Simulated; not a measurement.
# NaAsF6: the cost of one run

Program: an electronic-structure code. Level of theory: DFT PBE, scalar-relativistic, plane waves, PAW. These are calculated values, not measurements.

## (1) The starting structure

Symmetry: R-3, No. 148, trigonal system. The conventional cell has a = 5.097 Å, b = 5.097 Å, c = 14.122 Å, α = 90.00°, β = 90.00°, γ = 120.00°. Na (site symmetry -3) has 6 F at 2.28 Å as nearest neighbours. As (site symmetry -3) has 6 F at 1.74 Å as nearest neighbours. F (site symmetry 1) has 1 As at 1.74 Å and 1 Na at 2.28 Å as nearest neighbours.

Structure file:

```
CELL_PARAMETERS angstrom
2.54832 1.47127 4.70729
-2.54832 1.47127 4.70729
0.00000 -2.94254 4.70729
ATOMIC_POSITIONS crystal
Na 0.50000 0.50000 0.50000
As 0.00000 0.00000 0.00000
F 0.34813 0.07607 0.79001
F 0.79001 0.34813 0.07607
F 0.07607 0.79001 0.34813
F 0.65187 0.92393 0.20999
F 0.20999 0.65187 0.92393
F 0.92393 0.20999 0.65187
```

Source of the structure: the Materials Project (structure only).

## (2) Probe: one point at the start

Contents of input.yaml:

```yaml
crystal:
  lattice:
    - [2.5483170259, 1.4712715209, 4.7072945667]
    - [-2.5483170259, 1.4712715209, 4.7072945667]
    - [0.0, -2.9425430418, 4.7072945667]
  atoms:
    - { symbol: Na, position: [0.5, 0.5, 0.5] }
    - { symbol: As, position: [0.0, 0.0, 0.0] }
    - { symbol: F, position: [0.34813051, 0.07607174, 0.79001228] }
    - { symbol: F, position: [0.79001228, 0.34813051, 0.07607174] }
    - { symbol: F, position: [0.07607174, 0.79001228, 0.34813051] }
    - { symbol: F, position: [0.65186949, 0.92392826, 0.20998772] }
    - { symbol: F, position: [0.20998772, 0.65186949, 0.92392826] }
    - { symbol: F, position: [0.92392826, 0.20998772, 0.65186949] }
basis:
  ecutwfc: 420
kpoints:
  mp_grid: { grid: [6, 6, 6] }
hamiltonian:
  xc: pbe
scf:
  occupations: { method: gaussian, width: 0.1 }
output:
  forces: true
  stress: true
  eigenvalues: true
```

Command:

```
$ dft run input.yaml --threads 4 --pin off --max-ram 5120MiB --backend cpu --events-out ev --progress --plain --runs-dir out
```

What time and memory should one allow on 4 threads of Intel Xeon 6975P-C (Granite Rapids), shared host?

About 1.8 s, with a peak of 0.55 GiB.
